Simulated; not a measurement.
# Nb2CCl2: the cost of one run

Computed with an electronic-structure code (DFT PBE+D3(BJ), scalar-relativistic, plane waves, PAW, unless a step's input says otherwise).

## 1. The structure to begin with

Symmetry: P-3m1, No. 164, trigonal system. The conventional cell has a = 3.175 Å, b = 3.175 Å, c = 24.045 Å, α = 90.00°, β = 90.00°, γ = 120.00°. Around Nb (site symmetry 3m) lie 3 C at 2.24 Å and 3 Cl at 2.53 Å. C (site symmetry -3m) has 6 Nb at 2.24 Å as nearest neighbours. Cl (site symmetry 3m) has 3 Nb at 2.53 Å as nearest neighbours.

Structure file:

```
CELL_PARAMETERS angstrom
3.17512 0.00000 0.00000
-1.58756 2.74973 0.00000
0.00000 0.00000 24.04454
ATOMIC_POSITIONS crystal
Nb 0.33333 0.66667 0.55325
Nb 0.66667 0.33333 0.44675
C 0.00000 0.00000 0.50000
Cl 0.00000 0.00000 0.62569
Cl 0.00000 0.00000 0.37431
```

Free-standing sheet.

## 2. Relaxing the sheet and its cell in the plane

The input, input.yaml:

```yaml
crystal:
  lattice:
    - [3.17512, 0.0, 0.0]
    - [-1.58756, 2.74973458, 0.0]
    - [0.0, 0.0, 24.0445381792]
  atoms:
    - { symbol: Nb, position: [0.33333333, 0.66666667, 0.55324808] }
    - { symbol: Nb, position: [0.66666667, 0.33333333, 0.44675192] }
    - { symbol: C, position: [0.0, 0.0, 0.5] }
    - { symbol: Cl, position: [0.0, 0.0, 0.62569462] }
    - { symbol: Cl, position: [0.0, 0.0, 0.37430538] }
basis:
  ecutwfc: 420.0
  fft_grid_basis: typed
kpoints:
  mp_grid: { grid: [12, 12, 1] }
hamiltonian:
  xc: pbe
  dispersion: d3bj
  pseudopotentials: { kind: paw }
scf:
  occupations: { method: gaussian, width: 0.05 }
output:
  forces: true
  eigenvalues: true
  stress: true
efield:
  axis: 3
  dipole_correction: true
  ramp_width: 0.04
relax:
  adjacent_minimum: "off"
  f_tol: 0.02
  max_steps: 60
  cell: { fix: [c, alpha, beta], stress_tol: 0.05 }
```

Started as:

```bash
dft run input.yaml --threads 1 --pin off --max-ram 2211MiB --backend cpu --events-out ev --progress --plain --runs-dir out
```

Q: Estimate wall time and peak memory on 1 thread of Arm Neoverse V1, shared host.

About 69 s, with a peak of 0.44 GiB.
